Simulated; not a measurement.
Task: energies of removing a hydrogen of CH6BFGeS, SMILES BS[CH](F)[GeH3], with the program's Python interface. Give the script and its output. Settings (for the species named): Hartree-Fock, def2-SVPD basis, multiplicity 1.

```xyz
11

B    -1.6853    1.7182    0.5846
S    -1.3765   -0.0913    0.5270
C     0.3028    0.1107   -0.0853
F     1.1828    0.7337    0.8935
Ge    1.0809   -1.6525   -0.4736
H    -1.5072    2.4010    1.5494
H    -2.1465    2.3041   -0.3779
H     0.3917    0.7297   -1.0101
H     2.5383   -1.4701   -0.9226
H     1.0731   -2.5010    0.8590
H     0.2113   -2.3394   -1.5234
```

Script `ch6bfges_bde.py`:
```python
from dataclasses import dataclass

import dft as az


@dataclass(frozen=True)
class Options:
    basis_set: str = "def2-SVPD"
    functional: str = "HF"


cfg = Options()


def single_point(molecule, charge=0, unpaired=0):
    calc = (
        molecule.calculation()
        .basis(gaussian=cfg.basis_set)
        .functional(cfg.functional)
    )
    if charge:
        calc = calc.charge(charge)
    if unpaired:
        calc = calc.spin("collinear", total=unpaired)
    report = calc.run(threads=1, backend="cpu").report
    if report["published_state_doubts"]:
        print("  doubts:", report["published_state_doubts"])
    return report["free_energy_ev"]

GEOMETRY = """
B    -1.68530    1.71820    0.58460
S    -1.37650   -0.09130    0.52700
C     0.30280    0.11070   -0.08530
F     1.18280    0.73370    0.89350
Ge    1.08090   -1.65250   -0.47360
H    -1.50720    2.40100    1.54940
H    -2.14650    2.30410   -0.37790
H     0.39170    0.72970   -1.01010
H     2.53830   -1.47010   -0.92260
H     1.07310   -2.50100    0.85900
H     0.21130   -2.33940   -1.52340
"""

def without(molecule, index):
    rest = az.Crystal.molecule()
    for i, site in enumerate(molecule.cartesian_sites):
        if i != index:
            rest = rest.atom(site.symbol, site.position_ang)
    return rest

system = az.Crystal.molecule()
for line in GEOMETRY.strip().splitlines():
    symbol, *xyz = line.split()
    system = system.atom(symbol, [float(v) for v in xyz])

whole = single_point(system, 0)
hydrogen = single_point(az.Crystal.molecule().atom("H", (0, 0, 0)), 0, 1)
print(f"E(molecule) = {whole:.5f} eV, E(H) = {hydrogen:.5f} eV")
for index in [6, 7, 10]:
    radical = single_point(without(system, index), 0, 1)
    print(f"H{index}: homolysis {23.060548 * (radical + hydrogen - whole):.1f} kcal/mol")
    anion = single_point(without(system, index), -1)
    print(f"H{index}: loss of a proton {23.060548 * (anion - whole):.1f} kcal/mol")
```

Running `python ch6bfges_bde.py` prints:
```text
E(molecule) = -71778.87639 eV, E(H) = -13.58606 eV
H6: homolysis 84.7 kcal/mol
H6: loss of a proton 419.6 kcal/mol
H7: homolysis 82.6 kcal/mol
H7: loss of a proton 390.0 kcal/mol
H10: homolysis 70.2 kcal/mol
H10: loss of a proton 376.1 kcal/mol
```

Reading the output:
- Total energies depend on the basis set; only differences at equal settings carry meaning.
- The geometry is a force-field or estimated start, not a minimum of this method, and the basis set is short of its limit. All parts are taken at fixed geometry, without zero-point energy.
- Hartree-Fock leaves correlation out, so bond, atomisation and ionisation energies come out well too low.
- The whole script took 91 s on 1 thread of Arm Neoverse V2, with other jobs on the host, peak memory 1 GiB.
